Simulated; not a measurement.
A first try at vertical spin-state energies of C2H6BN, SMILES [BH3-][N+]#CC, using the program through its Python package.

The script reads `c2h6bn.xyz`:
```text
10

B    -0.99490    1.24130   -1.19430
N    -0.29540    0.34540   -0.33410
C     0.26110   -0.38090    0.33280
C     1.10820   -1.29540    1.20260
H    -1.64280    0.66120   -2.04560
H    -1.80800    1.93300   -0.54690
H    -0.25350    2.02750   -1.74100
H     2.06010   -1.50750    0.74360
H     1.18550   -0.82770    2.24650
H     0.46270   -2.24800    1.33940
```

The script, `spin_c2h6bn.py`:
```python
# -*- coding: utf-8 -*-
"""Vertical spin-state energies of C2H6BN."""

import warnings

import dft

warnings.simplefilter("ignore", dft.DeckWarning)

molecule = dft.Crystal.molecule_from_extxyz("c2h6bn.xyz")

calc = molecule.calculation().correlation("mp2")
found = {}
for unpaired in [0, 2]:
    r = calc.spin("collinear", total=unpaired).run(threads=1, pin="off").report
    s = unpaired / 2
    found[unpaired] = r["free_energy_ev"]
    print(f"2S+1 = {unpaired + 1}: E = {found[unpaired]:.5f} eV, <S^2> = {abs(r['mean_field']['state']['spin_squared']):.3f} (pure state {s * (s + 1):.2f})")
lowest = min(found, key=found.get)
for unpaired, e in found.items():
    print(f"multiplicity {unpaired + 1}: {23.060548 * (e - found[lowest]):.1f} kcal/mol above the lowest")
```

```console
$ python spin_c2h6bn.py
Traceback (most recent call last):
  File "spin_c2h6bn.py", line 15, in <module>
    r = calc.spin("collinear", total=unpaired).run(threads=1, pin="off").report
        ~~~~~~~~~~~~~~~~~~~~~~~~~~~~~~~~~~~~~~~~~~^^^^^^^^^^^^^^^^^^^^^^
  ...
dft.RefusalError: invalid value for `correlation`: it needs basis.gaussian or hamiltonian.integrals
$ echo $?
1
```
(Library frames cut from the traceback.)

Find the fault and give the corrected script.

The fault: no basis is stated. The change:

```diff
--- before
+++ after
@@ -11,3 +11,7 @@
 
-calc = molecule.calculation().correlation("mp2")
+calc = (
+    molecule.calculation()
+    .basis(gaussian="def2-SVP")
+    .correlation("mp2")
+)
 found = {}
```

After the fix:

Running `python spin_c2h6bn.py` prints:
```text
2S+1 = 1: E = -4319.24150 eV, <S^2> = 0.000 (pure state 0.00)
2S+1 = 3: E = -4313.12461 eV, <S^2> = 2.033 (pure state 2.00)
multiplicity 1: 0.0 kcal/mol above the lowest
multiplicity 3: 141.1 kcal/mol above the lowest
```

Reading the output:
- Total energies depend on the basis set; only differences at equal settings carry meaning.
- The geometry is a force-field or estimated start, not a minimum of this method, and the basis set is short of its limit. All parts are taken at fixed geometry, without zero-point energy.
- S² is that of the Hartree-Fock reference.
- Run time: 16 s on 1 thread of Intel(R) Xeon(R) Platinum 8259CL CPU @ 2.50GHz (Skylake/Cascade Lake), with other jobs on the host, peak memory 0.25 GiB.
